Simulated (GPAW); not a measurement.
The system is SiSe.

```
Si Se
1.0
     3.59520    0.00000    0.00000
    -1.79760    3.11353    0.00000
     0.00000    0.00000    3.59873
Si Se
1 1
Cartesian
  1.7976 1.0378 1.7994
  0.0000 0.0000 0.0000
```

The cell was built by a generator and needn't be a form met in nature.

- Program: GPAW 26.7.0
- Task: relaxation of cell and atoms
- Functional: BLYP
- Dispersion: D3
- Potentials or basis: PAW data sets generated in the run's folder for this functional
- Cutoff: 600 eV
- Basis: pw
- k mesh: 7 × 7 × 6
- Occupations: fermi-dirac, width 0.05 eV
- Spin: no spin polarisation

At the start: pressure 3.2 GPa; volume 20.14 Å³/atom.

**Question.** Where does the relaxation end?

**Answer.** Over 10 steps the energy falls by 61.2 meV/atom and the volume is 22.97 Å³/atom (+14.0 %); space group P-6m2 (No. 187, to 0.05 Å).

Step by step:
```csv
step,energy change (eV),largest force (eV/Å),pressure (GPa),volume (Å³)
1,0.0000,0.0000,3.24,40.28
2,-0.0066,0.0000,2.86,40.64
3,-0.0804,0.0000,6.16,43.91
4,-0.0386,0.0000,-4.45,50.56
5,-0.1015,0.0000,-2.82,47.51
6,-0.0637,0.0000,5.60,43.48
7,-0.1198,0.0000,-0.92,46.08
8,-0.1209,0.0000,0.11,45.73
9,-0.1212,0.0000,0.07,45.76
10,-0.1223,0.0000,0.02,45.94
```

Final structure:
```
Si Se
1.0
     3.80096    0.00000    0.00000
    -1.90048    3.29173    0.00000
     0.00000    0.00000    3.67148
Si Se
1 1
Direct
  0.66667 0.33333 0.50000
  0.00000 0.00000 0.00000
```

Caveat: the real-space grid changes only in steps as the cell moves; pairwise dispersion overbinds metals, which lowers pressure and volume.

The BLYP+D3 cell relaxation behind this (2 atoms in its input) took 85 s of wall time on one thread of AMD EPYC 9R45 (Zen 5). The host was shared, so the time is rough.
